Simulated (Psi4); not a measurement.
**Si2H4ClF (SMILES F[SiH]([SiH3])Cl): wB97X/def2-SVP**

What is the energy change on altering one bond length of Si2H4ClF at wB97X/def2-SVP? 

Program for the calculation: Psi4 1.11.

1 further run of the same task is left out (set aside as unsound or not needed).

**1. The molecule**

Si2H4ClF: 8 atoms, total charge 0, spin state singlet. As SMILES, `F[SiH]([SiH3])Cl`. The shape is that of a PBE0-D4/def2-TZVP optimisation.

Bond lengths: F1–Si2 1.597 Å, Si2–Si3 2.339 Å, Si2–Cl4 2.049 Å, Si2–H5 1.481 Å, Si3–H6 1.487 Å, Si3–H7 1.486 Å, Si3–H8 1.485 Å. Some angles: F1–Si2–Si3 109.8°, F1–Si2–Cl4 107.9°, Si3–Si2–Cl4 109.0°, F1–Si2–H5 107.2°, Si3–Si2–H5 115.4°, Cl4–Si2–H5 107.3°, Si2–Si3–H6 110.0°, Si2–Si3–H7 108.3°, Si2–Si3–H8 109.2°, H6–Si3–H7 109.5°.

**2. Energy and gradient at wB97X/def2-SVP**

job.json

```json
{
 "schema_name": "qcschema_input",
 "schema_version": 1,
 "molecule": {
  "schema_name": "qcschema_molecule",
  "schema_version": 2,
  "symbols": ["F", "Si", "Si", "Cl", "H", "H", "H", "H"],
  "geometry": [-2.51144602, 3.3954599, 0.30462385, -0.72357613, 1.53596939, -1.26177013, 1.01856238, -1.49855282, 1.4386485, -2.89902885, -0.24585337, -3.92288246, 1.12741061, 3.12825263, -2.63106568, 2.56190171, -0.24774309, 3.42475066, 2.65223062, -3.20081811, -0.08390384, -1.05182156, -2.97461789, 2.62596342],
  "molecular_charge": 0,
  "molecular_multiplicity": 1,
  "fix_symmetry": "c1"
 },
 "driver": "gradient",
 "model": {
  "method": "wb97x",
  "basis": "def2-SVP"
 },
 "keywords": {
  "puream": true,
  "e_convergence": 1e-09,
  "d_convergence": 1e-08,
  "scf_type": "pk",
  "dft_radial_points": 99,
  "dft_spherical_points": 590
 }
}
```

Run with:

```bash
$ psi4 --qcschema job.json -n 1 --memory 1600MB
```

stdout:

```text
[...]
  Running in c1 symmetry.
[...]
  Nuclear repulsion =  276.204993575526203
[...]
  Multiplicity = 1
[...]
  Nalpha       = 29
  Nbeta        = 29
[...]
    Number of basis functions: 88
[...]
   @RKS iter   1: -1141.03132897607793   -5.36374e-01   4.22631e-03 DIIS/ADIIS
[...]
   @RKS iter  11: -1141.09002565107903   -1.59162e-12   3.67242e-09 DIIS
[...]
    Orbital Energies [Eh]
    ---------------------
    Doubly Occupied:
       1A   -101.474578     2A    -66.192396     3A    -66.121143
       4A    -24.745884     5A     -9.549110     6A     -7.314779
       7A     -7.308466     8A     -7.308015     9A     -5.456728
      10A     -5.395737    11A     -3.818724    12A     -3.816453
      13A     -3.813243    14A     -3.754719    15A     -3.754510
      16A     -3.754433    17A     -1.299457    18A     -0.962003
      19A     -0.707606    20A     -0.653280    21A     -0.577322
      22A     -0.570182    23A     -0.558123    24A     -0.488129
      25A     -0.472165    26A     -0.465357    27A     -0.455076
      28A     -0.439834    29A     -0.390942
[...]
  @RKS Final Energy: -1141.09002565107903
   => Energetics <=
    Nuclear Repulsion Energy =            276.2049935755262027
    One-Electron Energy =               -2129.4943544092170669
    Two-Electron Energy =                 773.8790507895423616
    DFT Exchange-Correlation Energy =     -61.6797156069306070
    Empirical Dispersion Energy =           0.0000000000000000
    VV10 Nonlocal Energy =                  0.0000000000000000
    Total Energy =                      -1141.0900256510790314
[...]
 Multipole Moments:
 ------------------------------------------------------------------------------------
     Multipole            Electronic (a.u.)      Nuclear  (a.u.)        Total (a.u.)
 ------------------------------------------------------------------------------------
 L = 1.  Multiply by 2.5417464519 to convert [e a0] to [Debye]
 Dipole X            :         -5.9068390            6.5030866            0.5962476
 Dipole Y            :          3.5122224           -3.6919599           -0.1797375
 Dipole Z            :         -4.3319661            4.5109509            0.1789848
 Magnitude           :                                                    0.6479602
[...]
  -Total Gradient:
     Atom            X                  Y                   Z
    ------   -----------------  -----------------  -----------------
       1        0.011663632489    -0.011616572108    -0.010927634252
       2       -0.013374285854     0.008979252387     0.007128311420
       3        0.001181278193    -0.001895640004     0.001568386251
       4        0.002703377985     0.002982052811     0.002862078924
       5       -0.001457383122    -0.000300821663     0.000158011208
       6       -0.001018585219    -0.000796636096    -0.001356785280
       7       -0.001169496792     0.001322953960     0.001079977140
       8        0.001432312475     0.001006477294    -0.000766161870
[...]
```

The result, in JSON:

```text
{
 "driver": "gradient",
 "model": {
  "method": "wb97x",
  "basis": "def2-SVP"
 },
 "success": true,
 "return_result": [0.011663632489278403, -0.011616572107528755, -0.010927634251728727, -0.0133742858536373, 0.008979252386521197, 0.00712831141955105, 0.00118127819315665, -0.0018956400043912015, 0.0015683862506527821, 0.0027033779847543543, 0.0029820528108891325, 0.0028620789240590833, -0.0014573831224781453, -0.0003008216633398203, 0.0001580112084644536, -0.00101858521904135, -0.0007966360962115074, -0.0013567852798709173, -0.0011694967921048044, 0.0013229539598470438, 0.0010799771395111624, 0.0014323124753486682, 0.001006477294297231, -0.0007661618700301395],
 "properties": {
  "calcinfo_nbasis": 88,
  "calcinfo_nmo": 88,
  "calcinfo_nalpha": 29,
  "calcinfo_nbeta": 29,
  "calcinfo_natom": 8,
  "nuclear_repulsion_energy": 276.2049935755262,
  "return_energy": -1141.090025651079,
  "return_gradient": [0.011663632489278403, -0.011616572107528755, -0.010927634251728727, -0.0133742858536373, 0.008979252386521197, 0.00712831141955105, 0.00118127819315665, -0.0018956400043912015, 0.0015683862506527821, 0.0027033779847543543, 0.0029820528108891325, 0.0028620789240590833, -0.0014573831224781453, -0.0003008216633398203, 0.0001580112084644536, -0.00101858521904135, -0.0007966360962115074, -0.0013567852798709173, -0.0011694967921048044, 0.0013229539598470438, 0.0010799771395111624, 0.0014323124753486682, 0.001006477294297231, -0.0007661618700301395],
  "scf_one_electron_energy": -2129.494354409217,
  "scf_two_electron_energy": 773.8790507895424,
  "scf_xc_energy": -61.67971560693061,
  "scf_dipole_moment": [0.5962476290167471, -0.1797375122987277, 0.17898478017384],
  "scf_total_energy": -1141.090025651079,
  "scf_total_gradient": [0.011663632489278403, -0.011616572107528755, -0.010927634251728727, -0.0133742858536373, 0.008979252386521197, 0.00712831141955105, 0.00118127819315665, -0.0018956400043912015, 0.0015683862506527821, 0.0027033779847543543, 0.0029820528108891325, 0.0028620789240590833, -0.0014573831224781453, -0.0003008216633398203, 0.0001580112084644536, -0.00101858521904135, -0.0007966360962115074, -0.0013567852798709173, -0.0011694967921048044, 0.0013229539598470438, 0.0010799771395111624, 0.0014323124753486682, 0.001006477294297231, -0.0007661618700301395],
  "scf_iterations": 11
 }
}
```

Run time: 15 s. Hardware: 1 thread of AMD EPYC 9R45 (Zen 5), shared host; peak memory 0.81 GiB.

**3. The distorted shape**

clfh4si2.xyz

```xyz
8
ClFH4Si2
F     -1.475946     1.670392     0.269905
Si    -0.529846     0.686392    -0.558995
Si     0.392054    -0.919408     0.870005
Cl    -1.681046    -0.256508    -1.967195
H      0.596600     1.655400    -1.392300
H      1.208754    -0.257508     1.921005
H      1.256554    -1.820208     0.064305
H     -0.703546    -1.700508     1.498305
```

run.py

```python
import psi4

psi4.set_memory(1600000000)
psi4.set_num_threads(1)
psi4.set_output_file('psi4.out', False)

with open('clfh4si2.xyz') as f:
    atoms = ''.join(f.readlines()[2:])
molecule = psi4.geometry('0 1\n' + atoms + 'symmetry c1\nno_reorient\nno_com')

psi4.set_options({
    'basis': 'def2-SVP',
    'reference': 'rks',
    'puream': True,
    'e_convergence': 1e-09,
    'd_convergence': 1e-08,
    'scf_type': 'pk',
    'dft_radial_points': 99,
    'dft_spherical_points': 590,
})

energy_value, wavefunction = psi4.gradient("wb97x", molecule=molecule, return_wfn=True)
print('gradient / Eh bohr^-1')
print(energy_value.np.round(6))
print(f'energy = {wavefunction.energy():.10f} Eh')
for k, v in sorted(psi4.core.scalar_variables().items()):
    print(f'{k:45s} {v:18.10f}')
```

Run with:

```bash
$ python run.py
```

psi4.out (excerpt; [...] marks lines left out):

```text
[...]
  Running in c1 symmetry.
[...]
  Nuclear repulsion =  275.122489820201224
[...]
  Multiplicity = 1
[...]
  Nalpha       = 29
  Nbeta        = 29
[...]
    Number of basis functions: 88
[...]
   @RKS iter   1: -1141.01742856472038   -5.90239e-01   4.25674e-03 ADIIS/DIIS
[...]
   @RKS iter  11: -1141.07779037370551   -5.00222e-12   4.43236e-09 DIIS
[...]
  @RKS Final Energy: -1141.07779037370551
   => Energetics <=
    Nuclear Repulsion Energy =            275.1224898202012241
    One-Electron Energy =               -2127.1440840007207953
    Two-Electron Energy =                 772.5848389554872711
    DFT Exchange-Correlation Energy =     -61.6410351486732324
    Empirical Dispersion Energy =           0.0000000000000000
    VV10 Nonlocal Energy =                  0.0000000000000000
    Total Energy =                      -1141.0777903737055112
[...]
 Multipole Moments:
 ------------------------------------------------------------------------------------
     Multipole            Electronic (a.u.)      Nuclear  (a.u.)        Total (a.u.)
 ------------------------------------------------------------------------------------
 L = 1.  Multiply by 2.5417464519 to convert [e a0] to [Debye]
 Dipole X            :         78.8141920          -78.2951744            0.5190176
 Dipole Y            :        -10.2802527            9.9925770           -0.2876758
 Dipole Z            :         46.6811424          -46.4262529            0.2548895
 Magnitude           :                                                    0.6458369
[...]
  -Total Gradient:
     Atom            X                  Y                   Z
    ------   -----------------  -----------------  -----------------
       1        0.010293372806    -0.011325141294    -0.009529843299
       2       -0.044803791314    -0.018848311299     0.031296784513
       3       -0.000197977302    -0.001861346111     0.001408569536
       4        0.001883752313     0.001987271063     0.002336663599
       5        0.032855102241     0.028950218470    -0.025389209321
       6       -0.000762186025    -0.000944637740    -0.001133387046
       7       -0.000904852313     0.001070468312     0.001215821238
       8        0.001705025991     0.000728261124    -0.000523720433
[...]
```

The script printed:

```text
gradient / Eh bohr^-1
[[ 0.010293 -0.011325 -0.00953 ]
 [-0.044804 -0.018848  0.031297]
 [-0.000198 -0.001861  0.001409]
 [ 0.001884  0.001987  0.002337]
 [ 0.032855  0.02895  -0.025389]
 [-0.000762 -0.000945 -0.001133]
 [-0.000905  0.00107   0.001216]
 [ 0.001705  0.000728 -0.000524]]
energy = -1141.0777903737 Eh
CURRENT ENERGY                                  -1141.0777903737
CURRENT REFERENCE ENERGY                        -1141.0777903737
DD SOLVATION ENERGY                                 0.0000000000
DFT FUNCTIONAL TOTAL ENERGY                     -1141.0777903737
DFT TOTAL ENERGY                                -1141.0777903737
DFT VV10 ENERGY                                     0.0000000000
DFT XC ENERGY                                     -61.6410351487
GRID ELECTRONS ALPHA                               28.9999991641
GRID ELECTRONS BETA                                28.9999991641
GRID ELECTRONS TOTAL                               57.9999983281
NUCLEAR REPULSION ENERGY                          275.1224898202
ONE-ELECTRON ENERGY                             -2127.1440840007
PCM POLARIZATION ENERGY                             0.0000000000
PE ENERGY                                           0.0000000000
SCF ITERATION ENERGY                            -1141.0777903737
SCF ITERATIONS                                     11.0000000000
SCF TOTAL ENERGY                                -1141.0777903737
TWO-ELECTRON ENERGY                               772.5848389555
XC GRID RADIAL POINTS                              99.0000000000
XC GRID SPHERICAL POINTS                          590.0000000000
XC GRID TOTAL POINTS                           441525.0000000000
```

Run time: 15 s. Hardware: 1 thread of AMD EPYC 9R45 (Zen 5), shared host; peak memory 0.8 GiB.

**4. What came out**

At wB97X/def2-SVP:

| quantity | value |
| --- | --- |
| first shape: total energy | -1141.09003 Eh |
| first shape: dipole moment | 1.65 D |
| first shape: HOMO energy | -10.64 eV |
| first shape: LUMO energy | 1.83 eV |
| first shape: HOMO–LUMO gap | 12.47 eV |
| first shape: largest force on an atom | 1.016 eV/Å |
| distorted shape: total energy | -1141.07779 Eh |
| distorted shape: dipole moment | 1.64 D |
| distorted shape: HOMO energy | -10.56 eV |
| distorted shape: LUMO energy | 1.72 eV |
| distorted shape: HOMO–LUMO gap | 12.29 eV |
| distorted shape: largest force on an atom | 2.973 eV/Å |
| energy change with the Si2–H5 bond stretched from 1.481 to 1.704 Å | 0.333 eV |

What this shows: With the Si2–H5 bond stretched from 1.481 to 1.704 Å the energy rises by 0.33 eV (32.1 kJ/mol). The first shape isn't relaxed at this level, so the change isn't measured from a minimum. The largest force (first shape) is 1.02 eV/Å: the shape isn't a stationary point for this species at this level.
